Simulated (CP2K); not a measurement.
# AlBH2OF2 (SMILES O[B](F)[AlH][F]): PM3

Aim: the energy change on altering one bond length of AlBH2OF2 at PM3, from 2 runs. 

Program for the calculation: CP2K 2026.2.

1 further run of the same task is left out (set aside as unsound or not needed).

### 1 The molecule

The species is AlBH2OF2 (7 atoms), meant as a singlet with charge 0. SMILES: `O[B](F)[AlH][F]`. The shape is that of a PBE0-D4/def2-TZVP optimisation. This is one conformer, not always the lowest.

Bond lengths: O1–B2 1.351 Å, B2–F3 1.331 Å, B2–Al4 2.153 Å, Al4–F5 1.661 Å, O1–H6 0.961 Å, Al4–H7 1.580 Å. Angles: O1–B2–F3 115.5°, O1–B2–Al4 122.4°, F3–B2–Al4 122.1°, B2–Al4–F5 111.0°, B2–O1–H6 113.4°, B2–Al4–H7 132.2°, F5–Al4–H7 116.8°.

### 2 Energy and gradient at PM3

File qs.inp:

```
&GLOBAL
  PROJECT qs
  RUN_TYPE ENERGY_FORCE
  PRINT_LEVEL MEDIUM
&END

&FORCE_EVAL
  METHOD QS
  &DFT
    &QS
      METHOD PM3
      EPS_DEFAULT 1.0E-10
      &SE
        &COULOMB
          CUTOFF [angstrom] 50
          RC_RANGE [angstrom] 0
        &END
        &EXCHANGE
          CUTOFF [angstrom] 50
          RC_RANGE [angstrom] 0
        &END
      &END
    &END
    &POISSON
      PERIODIC NONE
      POISSON_SOLVER ANALYTIC
    &END
    &SCF
      SCF_GUESS ATOMIC
      EPS_SCF 1.0E-07
      MAX_SCF 40
      &OT
        MINIMIZER DIIS
        PRECONDITIONER FULL_ALL
      &END
      &OUTER_SCF
        EPS_SCF 1.0E-07
        MAX_SCF 8
      &END
    &END
    &PRINT
      &MOMENTS
        PERIODIC F
        REFERENCE COM
        MAX_MOMENT 1
      &END
      &MO_CUBES
        NLUMO 3
        NHOMO -1
        WRITE_CUBE F
      &END
      &HIRSHFELD OFF
      &END
    &END
  &END
  &SUBSYS
    &CELL
      ABC 18.3 19.5 20.5
      PERIODIC NONE
    &END
    &COORD
      UNIT bohr
      O      0.8736204    -0.3146394     3.3429255
      B      0.9671618    -1.2766990     0.9809568
      F      2.2124913    -3.4483722     0.7454970
      Al    -0.7776223     0.5699414    -2.1960507
      F     -2.1782873     3.2372898    -1.3186509
      H     -0.0376055     1.2515656     3.4487502
      H     -0.9441072    -0.1477766    -5.0895994
    &END
    &TOPOLOGY
      &CENTER_COORDINATES
      &END
    &END
  &END
  &PRINT
    &FORCES ON
    &END
  &END
&END
```

The run is started by

```bash
$ OMP_NUM_THREADS=1 cp2k.psmp qs.inp > qs.out
```

Standard output, shortened:

```text
CP2K| version string:                                       CP2K version 2026.2
[...]
 GLOBAL| Method name                                                        CP2K
[...]
 GLOBAL| Run type                                                   ENERGY_FORCE
[...]
                             - Atoms:                                          7
[...]
                             - Spherical basis functions:                     22
[...]
 Number of electrons:                                                         28
[...]
     1 OT DIIS     0.15E+00    0.0     0.27085108       -44.7054372283 -4.47E+01
[...]
    11 OT DIIS     0.15E+00    0.0     0.00000009       -48.3377617076 -2.58E-12
  *** SCF run converged in    11 steps ***
  Core-core repulsion energy [eV]:                           1547.71207182158764
  Core Hamiltonian energy [eV]:                             -2251.50405190420133
  Two-electron integral energy [eV]:                        -1223.09081702189474
  Electronic energy [eV]:                                   -2863.04946041514859
  Total energy [eV]:                                        -1315.33738859356140
  Atomic reference energy [eV]:                              1307.56903432021295
  Heat of formation [kcal/mol]:                              -179.14251948911451
[...]
 SE_DIPOLE| Moment [Debye]          0.71790715      -1.05613845       0.42121495
 SE_DIPOLE| Derivative [a.u.]       0.00000000       0.00000000       0.00000000
 *** WARNING in qs_scf_post_se.F:140 :: Printing of MO cube files not ***
 *** implemented for Semi-Empirical method.                           ***
 ENERGY| Total FORCE_EVAL ( QS ) energy [hartree]            -48.337761707648475
 FORCES| Atomic forces [hartree/bohr]
 FORCES|   Atom     x               y               z               |f|
 FORCES|      1 -2.23519991E-03  1.44905329E-03 -6.74017610E-03   7.24747183E-03
 FORCES|      2 -1.25970866E-02  1.74765498E-02 -1.06455191E-02   2.40300533E-02
 FORCES|      3 -2.44767016E-03  5.56325631E-03  4.22877694E-03   7.40428689E-03
 FORCES|      4  5.90876083E-03 -8.10209240E-03  5.31379114E-03   1.13487326E-02
 FORCES|      5 -2.21884632E-04  6.76270382E-04  9.03285689E-04   1.14999976E-03
 FORCES|      6  7.68219674E-03 -1.59968526E-02 -9.12109724E-03   1.99526904E-02
 FORCES|      7  3.91088370E-03 -1.06618480E-03  1.60609387E-02   1.65645861E-02
 FORCES| Sum     2.01227923E-16  2.08166817E-17  2.22044605E-16
 FORCES| Total atomic force                                       3.00382786E-16
[...]
```

Run time: 2.4 s. Hardware: 1 thread of Intel Xeon Platinum 8259CL at 2.50GHz (Skylake/Cascade Lake), shared host; peak memory 0.19 GiB.

### 3 The distorted shape at the same level

File job.inp:

```
&GLOBAL
   PROJECT job
   RUN_TYPE ENERGY_FORCE
   PRINT_LEVEL MEDIUM
&END GLOBAL

&FORCE_EVAL
   METHOD Quickstep
   &DFT
      CHARGE 0
      MULTIPLICITY 1
      &QS
         METHOD PM3
         EPS_DEFAULT 1.0E-10
         &SE
            &COULOMB
               CUTOFF [angstrom] 50
               RC_RANGE [angstrom] 0
            &END COULOMB
            &EXCHANGE
               CUTOFF [angstrom] 50
               RC_RANGE [angstrom] 0
            &END EXCHANGE
         &END SE
      &END QS
      &POISSON
         PERIODIC NONE
         POISSON_SOLVER ANALYTIC
      &END POISSON
      &SCF
         SCF_GUESS ATOMIC
         EPS_SCF 1.0E-07
         MAX_SCF 40
         &OT ON
            MINIMIZER DIIS
            PRECONDITIONER FULL_ALL
         &END OT
         &OUTER_SCF
            EPS_SCF 1.0E-07
            MAX_SCF 8
         &END OUTER_SCF
      &END SCF
      &PRINT
         &MOMENTS
            PERIODIC F
            REFERENCE COM
            MAX_MOMENT 1
         &END MOMENTS
         &MO_CUBES
            NLUMO 3
            NHOMO -1
            WRITE_CUBE F
         &END MO_CUBES
         &HIRSHFELD OFF
         &END HIRSHFELD
      &END PRINT
   &END DFT
   &SUBSYS
      &CELL
         ABC [angstrom] 18.3 19.5 20.4
         PERIODIC NONE
      &END CELL
      &COORD
         UNIT bohr
         O      0.8829726    -0.4108170     3.1067967
         B      0.9671618    -1.2766990     0.9809568
         F      2.2124913    -3.4483722     0.7454970
         Al    -0.7776223     0.5699414    -2.1960507
         F     -2.1782873     3.2372898    -1.3186509
         H     -0.0282533     1.1553880     3.2126213
         H     -0.9441072    -0.1477766    -5.0895994
      &END COORD
      &TOPOLOGY
         &CENTER_COORDINATES
         &END CENTER_COORDINATES
      &END TOPOLOGY
   &END SUBSYS
   &PRINT
      &FORCES ON
      &END FORCES
   &END PRINT
&END FORCE_EVAL
```

The run is started by

```bash
$ OMP_NUM_THREADS=1 cp2k.psmp job.inp > job.out
```

Standard output, shortened:

```text
CP2K| version string:                                       CP2K version 2026.2
[...]
 GLOBAL| Method name                                                        CP2K
[...]
 GLOBAL| Run type                                                   ENERGY_FORCE
[...]
                             - Atoms:                                          7
[...]
                             - Spherical basis functions:                     22
[...]
 Number of electrons:                                                         28
[...]
     1 OT DIIS     0.15E+00    0.0     0.27892395       -44.5691200263 -4.46E+01
[...]
    11 OT DIIS     0.15E+00    0.0     0.00000009       -48.3254408928 -1.29E-11
  *** SCF run converged in    11 steps ***
  Core-core repulsion energy [eV]:                           1576.96946914806540
  Core Hamiltonian energy [eV]:                             -2250.99129651325802
  Two-electron integral energy [eV]:                        -1281.96058961301992
  Electronic energy [eV]:                                   -2891.97159131976787
  Total energy [eV]:                                        -1315.00212217170247
  Atomic reference energy [eV]:                              1307.56903432021295
  Heat of formation [kcal/mol]:                              -171.41109151885070
[...]
 SE_DIPOLE| Moment [Debye]          0.67205989      -1.23608022      -0.33307794
 SE_DIPOLE| Derivative [a.u.]       0.00000000       0.00000000       0.00000000
[...]
 ENERGY| Total FORCE_EVAL ( QS ) energy [hartree]            -48.325440892815230
 FORCES| Atomic forces [hartree/bohr]
 FORCES|   Atom     x               y               z               |f|
 FORCES|      1 -1.25594285E-02  6.87413331E-02  1.39828603E-01   1.56317460E-01
 FORCES|      2 -8.21913788E-03 -4.53093355E-02 -1.73291360E-01   1.79305286E-01
 FORCES|      3  1.61633118E-03 -1.75942928E-03  2.76928025E-03   3.65746237E-03
 FORCES|      4  9.75977032E-03 -1.12485159E-02  1.50600948E-02   2.11799122E-02
 FORCES|      5 -2.02033535E-04  9.63772184E-04  1.84192968E-03   2.08863097E-03
 FORCES|      6  5.66391914E-03 -1.02987730E-02 -2.34834221E-03   1.19858006E-02
 FORCES|      7  3.94057930E-03 -1.08905168E-03  1.61397942E-02   1.66495392E-02
 FORCES| Sum    -2.56739074E-16 -7.84095011E-16 -4.44089210E-16
 FORCES| Total atomic force                                       9.36981945E-16
[...]
```

Run time: 2.7 s. Hardware: 1 thread of Intel Xeon Platinum 8259CL at 2.50GHz (Skylake/Cascade Lake), shared host; peak memory 0.19 GiB.

### 4 What came out

Level: PM3.

| quantity | value |
| --- | --- |
| first shape: total energy | -48.33776 Eh |
| first shape: dipole moment | 1.34 D |
| first shape: heat of formation at this unrelaxed shape | -179.1 kcal/mol |
| first shape: largest force on an atom | 1.236 eV/Å |
| distorted shape: total energy | -48.32544 Eh |
| distorted shape: dipole moment | 1.45 D |
| distorted shape: heat of formation at this unrelaxed shape | -171.4 kcal/mol |
| distorted shape: largest force on an atom | 9.220 eV/Å |
| energy change with the O1–B2 bond shortened from 1.351 to 1.215 Å | 0.335 eV |

**Reading.** With the O1–B2 bond shortened from 1.351 to 1.215 Å the energy rises by 0.34 eV (32.3 kJ/mol). The first shape isn't relaxed at this level, so the change isn't measured from a minimum. The largest force (first shape) is 1.24 eV/Å: the shape isn't a stationary point for this species at this level.
